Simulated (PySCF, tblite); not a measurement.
# C₁₄H₃₆O₂Si₁₂: electronic excitations, NMR shifts

Wanted: electronic excitations, NMR shifts for C₁₄H₃₆O₂Si₁₂.

Computed with tblite 0.8.0 and PySCF 2.14.0 and routines of our own; the level stands in each step. Atoms count from 0.

## 1. The system as given

64 atoms, charge 0, multiplicity 1; geometry from: force field, distance geometry or constructed start.

## 2. Optimising the geometry with GFN2-xTB

Job settings and geometry (Å):

```
{"job": {"kind": "relax", "xc": "GFN2-xTB", "basis": "xTB"}, "charge": 0, "multiplicity": 1}
C     -4.324600    -2.176900    -0.021600
C     -4.332700     2.177700     0.013100
C     -2.160300    -0.002300     0.001000
C     -4.330200    -0.015600    -2.181300
Si    -3.241200    -1.086000    -1.081400
Si    -5.373900     1.126000    -1.129100
C     -4.329400     0.021700     2.171800
Si    -3.236800     1.087500     1.086300
Si    -5.367900    -1.128600     1.126100
C      4.326700    -2.175900     0.021600
C     -0.002100    -2.163300    -0.002100
C      4.327000     2.173100    -0.020000
C      4.326100     0.020700    -2.170100
Si     5.372800    -1.127100    -1.129200
Si     3.238000     1.089900    -1.084600
C     -0.001900     2.162700     0.006300
C      2.165900     0.001900     0.000900
C     -0.001100    -0.003400    -2.163100
Si     1.082700    -1.079700    -1.079000
Si    -1.080500     1.082400    -1.078800
C      4.327200    -0.016200     2.176600
Si     5.369700     1.128000     1.126300
Si     3.243600    -1.080200     1.091400
C     -0.004200    -0.004300     2.160600
Si     1.083800     1.084100     1.082400
Si    -1.089400    -1.082400     1.084000
O     -6.132900     0.002300    -0.000700
O      6.133000     0.000600     0.001200
H     -4.969200    -2.759400    -0.652400
H     -3.712400    -2.834000     0.562200
H     -3.709900     2.835000    -0.559900
H     -4.971700     2.761100     0.650600
H     -3.714500     0.558900    -2.836300
H     -4.967700    -0.651700    -2.756100
H     -2.409900    -1.899900    -1.905000
H     -6.229000     1.928200    -1.928900
H     -3.714300    -0.558700     2.830300
H     -4.968900     0.652900     2.757200
H     -2.410000     1.897800     1.901600
H     -6.234300    -1.922600     1.927200
H      3.713400    -2.836700    -0.555000
H      4.975700    -2.765400     0.654100
H     -0.612700    -2.781200    -0.622300
H      0.620200    -2.782700     0.616900
H      4.966100     2.761500    -0.648000
H      3.711600     2.836000     0.555400
H      4.972200     0.650500    -2.760400
H      3.713200    -0.556200    -2.832100
H      6.231100    -1.925600    -1.925800
H      2.413000     1.902400    -1.899700
H      0.616700     2.774900    -0.615600
H     -0.611000     2.783500     0.618400
H      0.617200     0.618300    -2.782100
H     -0.621000    -0.620300    -2.785200
H      1.904100    -1.903700    -1.901300
H     -1.903900     1.905800    -1.902200
H      4.976400    -0.656100     2.757900
H      3.716200     0.566400     2.833700
H      6.229600     1.925300     1.930000
H      2.410200    -1.899700     1.900700
H      0.613800    -0.617800     2.783700
H     -0.613700     0.618400     2.780300
H      1.905100     1.903500     1.903600
H     -1.903600    -1.899300     1.903900
```

Command:

```
OMP_NUM_THREADS=4 python large_run.py task.json out
```

One launch serves the whole session: the jobs run in the order shown.

Standard output:

```text
step      E/eV     max force
  0   -2103.58513    3.210
  1   -2104.34011    1.676
  2   -2104.69673    0.701
  3   -2104.80196    0.692
  4   -2105.13380    0.701
  5   -2105.22888    0.497
  6   -2105.31156    0.425
  7   -2105.36883    0.342
  8   -2105.41922    0.371
  9   -2105.47307    0.354
 10   -2105.52500    0.325
 11   -2105.57076    0.310
 12   -2105.60621    0.245
 13   -2105.62915    0.259
 14   -2105.64544    0.263
 15   -2105.65830    0.196
 16   -2105.66930    0.144
 17   -2105.67798    0.118
 18   -2105.68402    0.090
 19   -2105.68831    0.075
 20   -2105.69159    0.099
 21   -2105.69416    0.087
 22   -2105.69680    0.082
 23   -2105.70071    0.111
 24   -2105.70741    0.128
 25   -2105.71814    0.207
 26   -2105.73074    0.217
 27   -2105.73958    0.125
 28   -2105.74389    0.080
 29   -2105.74662    0.091
 30   -2105.74982    0.096
 31   -2105.75329    0.085
 32   -2105.75576    0.054
 33   -2105.75709    0.053
 34   -2105.75817    0.056
 35   -2105.75962    0.067
 36   -2105.76128    0.064
 37   -2105.76268    0.053
 38   -2105.76373    0.046
 39   -2105.76479    0.051
 40   -2105.76613    0.055
 41   -2105.76759    0.055
 42   -2105.76881    0.051
 43   -2105.76977    0.042
 44   -2105.77066    0.044
 45   -2105.77143    0.039
 46   -2105.77198    0.037
 47   -2105.77234    0.034
 48   -2105.77268    0.032
 49   -2105.77312    0.033
 50   -2105.77361    0.040
 51   -2105.77410    0.044
 52   -2105.77465    0.037
 53   -2105.77536    0.054
 54   -2105.77620    0.056
 55   -2105.77686    0.034
 56   -2105.77718    0.021
 57   -2105.77730    0.014
```

Step by step:

| step | energy from step 0 (eV) | largest force (eV/Å) |
| --- | --- | --- |
| 0 | 0.0000 | 3.2096 |
| 1 | -0.7550 | 1.6758 |
| 2 | -1.1116 | 0.7007 |
| 3 | -1.2168 | 0.6918 |
| 4 | -1.5487 | 0.7013 |
| 5 | -1.6438 | 0.4970 |
| 6 | -1.7264 | 0.4248 |
| 7 | -1.7837 | 0.3423 |
| 8 | -1.8341 | 0.3706 |
| 12 | -2.0211 | 0.2455 |
| 16 | -2.0842 | 0.1438 |
| 20 | -2.1065 | 0.0985 |
| 24 | -2.1223 | 0.1283 |
| 28 | -2.1588 | 0.0803 |
| 32 | -2.1706 | 0.0538 |
| 36 | -2.1762 | 0.0641 |
| 40 | -2.1810 | 0.0547 |
| 44 | -2.1855 | 0.0442 |
| 48 | -2.1876 | 0.0315 |
| 53 | -2.1902 | 0.0540 |
| 54 | -2.1911 | 0.0560 |
| 55 | -2.1917 | 0.0331 |
| 56 | -2.1921 | 0.0214 |
| 57 | -2.1922 | 0.0144 |

Close pairs (by a distance rule), those that changed most:

| bond | before (Å) | after (Å) | change (Å) |
| --- | --- | --- | --- |
| Si8–O26 | 1.770 | 1.637 | -0.133 |
| Si13–O27 | 1.768 | 1.637 | -0.131 |
| Si21–O27 | 1.766 | 1.637 | -0.129 |
| Si5–O26 | 1.764 | 1.637 | -0.127 |
| Si25–H63 | 1.415 | 1.489 | +0.074 |
| Si14–H49 | 1.416 | 1.488 | +0.072 |
| Si7–H38 | 1.416 | 1.488 | +0.072 |
| Si24–H62 | 1.421 | 1.489 | +0.067 |

The end geometry stands in the next job.

## 3. Electronic excitations: TDA B3LYP/6-31G*

Job settings and geometry (Å):

```
{"job": {"kind": "uv", "basis": "6-31G*", "grid": 1, "kgrid": 0, "vcut": 1.5, "nstates": 6, "ntriplets": 2, "tda": true, "delta": ["ip_vertical"], "pop": true, "xc": "B3LYP"}, "charge": 0, "multiplicity": 1}
C     -4.482330    -2.168006     0.000609
C     -4.481678     2.169253    -0.002013
C     -2.237726     0.000324    -0.000256
C     -4.481357     0.001914    -2.169379
Si    -3.351918    -1.098899    -1.099757
Si    -5.595538     1.037126    -1.037399
C     -4.482622    -0.000162     2.167881
Si    -3.352027     1.099871     1.098809
Si    -5.596145    -1.035432     1.035482
C      4.482968    -2.168453    -0.000001
C      0.000363    -2.165832     0.000533
C      4.482012     2.169571     0.001667
C      4.482394    -0.000865    -2.167969
Si     5.596242    -1.036021    -1.035411
Si     3.352143     1.099812    -1.098846
C      0.000046     2.166134     0.000427
C      2.238596    -0.000073     0.000862
C      0.000528    -0.000069    -2.165391
Si     1.122039    -1.096974    -1.096441
Si    -1.120987     1.097386    -1.097159
C      4.482394     0.001611     2.169140
Si     5.596068     1.037188     1.036980
Si     3.352925    -1.099184     1.099972
C     -0.000195    -0.000196     2.166780
Si     1.121527     1.097144     1.097925
Si    -1.121821    -1.097337     1.097577
O     -6.325094     0.000530    -0.001534
O      6.325373     0.000319     0.001107
H     -5.094679    -2.810952    -0.627310
H     -3.894428    -2.822446     0.636943
H     -3.893388     2.822875    -0.638877
H     -5.094977     2.812503     0.624708
H     -3.892747     0.638189    -2.823303
H     -5.093478    -0.626066    -2.812503
H     -2.580261    -1.998506    -1.999109
H     -6.749519     1.675003    -1.675779
H     -3.894022    -0.637042     2.821214
H     -5.095777     0.627401     2.810506
H     -2.580228     1.998534     1.998530
H     -6.751250    -1.672672     1.672295
H      3.894287    -2.822080    -0.636296
H      5.095795    -2.811686     0.627107
H     -0.605883    -2.815140    -0.624419
H      0.607305    -2.814790     0.625204
H      5.095362     2.812125    -0.625928
H      3.893049     2.822803     0.638550
H      5.095506     0.626698    -2.810689
H      3.893661    -0.637295    -2.821716
H      6.751194    -1.673023    -1.672791
H      2.580387     1.999643    -1.998026
H      0.607118     2.814731    -0.624561
H     -0.606882     2.815029     0.625268
H      0.607089     0.624641    -2.814486
H     -0.606160    -0.624324    -2.814869
H      1.911103    -1.990277    -1.987911
H     -1.909241     1.989691    -1.990198
H      5.094837    -0.624849     2.813278
H      3.895261     0.638312     2.823710
H      6.750658     1.674575     1.675302
H      2.580924    -1.998027     1.998568
H      0.606850    -0.625097     2.815668
H     -0.607478     0.625370     2.814746
H      1.910728     1.990205     1.990252
H     -1.911454    -1.989025     1.990814
```

Level: TDA B3LYP/6-31G*, vertical, gas phase, core orbitals frozen in the response, virtual orbitals cut by energy.

Standard output:

```text
start: PBE on a coarse grid of 54520 points
cycle   1  E = -4176.5740337344  dE =  3.563e+00  |g| = 1.951e+00  |ddm| = 7.726e+00
cycle   2  E = -4174.3727251699  dE =  2.201e+00  |g| = 3.562e+00  |ddm| = 6.382e+00
cycle   3  E = -4177.3786624083  dE = -3.006e+00  |g| = 6.759e-01  |ddm| = 5.014e+00
cycle   4  E = -4177.4784881462  dE = -9.983e-02  |g| = 1.604e-01  |ddm| = 8.227e-01
cycle   5  E = -4177.4834391623  dE = -4.951e-03  |g| = 6.944e-02  |ddm| = 2.497e-01
cycle   6  E = -4177.4848723872  dE = -1.433e-03  |g| = 1.036e-02  |ddm| = 1.097e-01
cycle   7  E = -4177.4849056876  dE = -3.330e-05  |g| = 3.320e-03  |ddm| = 1.820e-02
final grid: 220703 points
cycle   8  E = -4179.9735764852  dE = -1.394e-02  |g| = 1.307e-01  |ddm| = 6.396e-01
cycle   9  E = -4179.9699838801  dE =  3.593e-03  |g| = 1.914e-01  |ddm| = 2.909e-01
cycle  10  E = -4179.9772174798  dE = -7.234e-03  |g| = 2.636e-02  |ddm| = 1.740e-01
cycle  11  E = -4179.9773813320  dE = -1.639e-04  |g| = 2.936e-03  |ddm| = 3.081e-02
cycle  12  E = -4179.9773850302  dE = -3.698e-06  |g| = 8.768e-04  |ddm| = 3.996e-03
cycle  13  E = -4179.9773832370  dE =  1.793e-06  |g| = 3.723e-04  |ddm| = 1.756e-03
cycle  14  E = -4179.9773815270  dE =  1.710e-06  |g| = 8.843e-05  |ddm| = 5.205e-04
converged SCF energy = -4179.9773815270

Static polarisability (au): isotropic 375.306, principal 324.466 324.476 476.976

Singlet excitations
state   eV       nm        f      main configurations
  1   6.1864    200.4   0.00206   H-1->L 0.85, H-4->L 0.10
  2   6.1867    200.4   0.00207   H->L 0.85, H-5->L 0.10
  3   6.2652    197.9   0.00000   H-2->L 0.94
  4   6.3827    194.3   0.00000   H-3->L 0.94
  5   6.3973    193.8   0.00215   H-4->L 0.85, H-1->L 0.09
  6   6.3976    193.8   0.00214   H-5->L 0.85, H->L 0.09

Triplet excitations (Tamm-Dancoff, eV): 6.0880 6.0884
```

Wall time 4.5 min (4 threads of Arm Neoverse V1, shared host); peak memory 3.1 GiB.

Warnings kept with the result: ip_vertical: open-shell SCF did not converge.

The orbitals next to the gap, with their largest atomic shares:

| orbital | eV | atoms |
| --- | --- | --- |
| HOMO−4 | -7.36 | C16 9 %, H54 5 %, H62 5 % |
| HOMO−3 | -7.34 | C16 7 %, C2 7 % |
| HOMO−2 | -7.33 | C2 8 %, C16 8 %, C23 6 % |
| HOMO−1 | -7.13 | O26 16 %, C3 9 %, C6 9 % |
| HOMO | -7.13 | O27 16 %, C9 9 %, C20 9 % |
| LUMO | -0.25 | Si25 10 %, Si18 10 %, Si19 10 % |
| LUMO+1 | 0.35 | Si19 10 %, Si25 10 %, Si24 10 % |
| LUMO+2 | 0.62 | Si13 12 %, Si21 12 %, Si8 12 % |
| LUMO+3 | 0.73 | Si8 15 %, Si5 15 %, Si13 14 % |

With each of the 6 states as a Gaussian band of 0.4 eV half-width at 1/e, the curve within the window shown has maxima at 197 nm (ε 320) L/(mol cm). Beyond the last state computed it falls off for lack of states. The curve at chosen wavelengths:

nm, ε (L/mol/cm) and a bar:
```
      185        132 ###########
      186        153 #############
      188        198 ##################
      189        220 ####################
      191        260 ########################
      192        277 ##########################
      194        304 #############################
      195        312 #############################
      197        318 ##############################
      198        316 ##############################
      199        310 #############################
      201        291 ###########################
      202        277 ##########################
      204        245 #######################
      205        227 #####################
      207        190 #################
      208        172 ###############
      209        154 #############
      211        121 ##########
      212        106 ########
      214         80 ######
      215         69 #####
      217         50 ###
      218         42 ##
      220         29 #
      221         24
```

Ground-state properties from the same run:

| property | computed |
| --- | --- |
| dipole moment (D) | 0.00 |
| polarisability (Å³) | 55.61 |
| HOMO–LUMO gap (eV) | 6.88 |
| −ε(HOMO) (eV) | 7.13 |

[end of part 1 of 2]
